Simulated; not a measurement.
Crystal: ZrB.

```
Zr B
1.0
     0.00000    2.32500    2.32500
     2.32500    0.00000    2.32500
     2.32500    2.32500    0.00000
Zr B
1 1
Direct
  0.00000 0.00000 0.00000
  0.50000 0.50000 0.50000
```

* Program: an electronic-structure code
* Task: relaxation of cell and atoms
* Functional: PBE
* Dispersion: D4
* Potentials or basis: built-in PAW
* Cutoff: 420 eV (not typed: the program's choice for these potentials)
* k mesh: 10 × 10 × 10
* Occupations: fermi-dirac, width 0.05 eV
* Spin: no spin polarisation

At the start: volume 12.57 Å³/atom.

Problem. How do energy, volume and symmetry change on relaxing?

Solution. It ends after 7 steps and the volume is 14.44 Å³/atom (+14.9 %); space group Fm-3m (No. 225, to 0.05 Å).

The path:
```tsv
step	energy change (eV)	largest force (eV/Å)	volume (Å³)
1	0.0000	0.0000	25.14
2	-0.3096	0.0000	28.99
3	-0.3100	0.0000	28.88
4	-0.3100	0.0000	28.85
5	-0.3135	0.0000	28.85
6	-0.3135	0.0000	28.88
7	-0.3135	0.0000	28.88
```

Final structure:
```cif
data_structure
_symmetry_space_group_name_H-M 'P 1'
_symmetry_Int_Tables_number 1
_cell_length_a 3.4436
_cell_length_b 3.4436
_cell_length_c 3.4436
_cell_angle_alpha 60.000
_cell_angle_beta 60.000
_cell_angle_gamma 60.000
_cell_volume 28.88
loop_
_atom_site_label
_atom_site_type_symbol
_atom_site_fract_x
_atom_site_fract_y
_atom_site_fract_z
_atom_site_occupancy
Zr1 Zr 0.00000 0.00000 0.00000 1
B1 B 0.50000 0.50000 0.50000 1
```

Caveat: the plane-wave basis is chosen anew once the cell has moved, so the energies of steps on either side of that aren't comparable; the volume moved by +15 % from the deposited cell, more than functionals usually miss; pairwise dispersion overbinds metals, which lowers pressure and volume.

Timing: the PBE+D4 cell relaxation behind this (2 atoms in its input) took 4.1 s (wall time) on 2 threads of Intel Xeon Platinum 8488C (Sapphire Rapids), with a peak memory of 0.38 GiB. Command: `dft run input.yaml --threads 2 --pin off --max-ram 5632MiB --backend cpu --events-out ev --progress --plain --runs-dir out`. The host was shared with other jobs. The program was a development build.
